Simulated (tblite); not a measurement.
# C3H13ClSi4: the cost of one run

Programs: tblite 0.8.0 and PySCF 2.14.0, with density-fitted response routines of our own. Each step states its level of theory. These are calculated values for one molecule in the gas phase, unless marked as measured. Atoms count from 0, in the outputs and in this text.

**1. The starting structure**

21 atoms, charge 0, multiplicity 1; geometry from: force field or distance geometry start.

Bonds of the start (Å): C0–C1 1.34, C1–C2 1.51, C1–Si3 1.84, Si3–Si4 2.24, Si3–Si5 2.25, Si3–Si6 2.23, Si6–Cl7 2.08, C0–H8 1.11, C0–H9 1.07, C2–H10 1.09, C2–H11 1.13, C2–H12 1.12, Si4–H13 1.45, Si4–H14 1.48, Si4–H15 1.48, Si5–H16 1.48, Si5–H17 1.47, Si5–H18 1.46, Si6–H19 1.48, Si6–H20 1.47.

**2. Relaxing the molecule with GFN2-xTB**

The job: settings as JSON, then the geometry in Å.

```
{"job": {"kind": "relax", "xc": "GFN2-xTB", "basis": "xTB"}, "charge": 0, "multiplicity": 1}
C      1.321600    -1.954500     0.727800
C      1.193800    -0.647800     0.461900
C      2.487200     0.137300     0.511400
Si    -0.428900     0.143100     0.084000
Si    -0.261000     2.379500     0.066600
Si    -1.038100    -0.452800    -1.994300
Si    -2.054500    -0.544100     1.452000
Cl    -3.875900     0.032200     0.620200
H      0.400600    -2.565500     0.711500
H      2.265400    -2.404200     0.953700
H      3.319600    -0.440300     0.906400
H      2.621300     0.438100    -0.568600
H      2.248200     1.040700     1.137700
H      0.288400     2.897600     1.300900
H      0.542300     2.734600    -1.118500
H     -1.638600     2.861200    -0.207900
H     -2.290400     0.274900    -2.287000
H      0.051500     0.034400    -2.854800
H     -1.239200    -1.894800    -2.094600
H     -2.004100    -2.022800     1.527700
H     -1.918400    -0.029900     2.818100
```

Launch:

```sh
> OMP_NUM_THREADS=1 python probes_run.py task.json out
```

The driver reads the jobs from task.json and runs them one after another.

Q: Estimate the wall time and peak memory of this first job on 1 thread of Intel Xeon 6975P-C, shared host.

About 3 s, with a peak of 0.19 GiB.
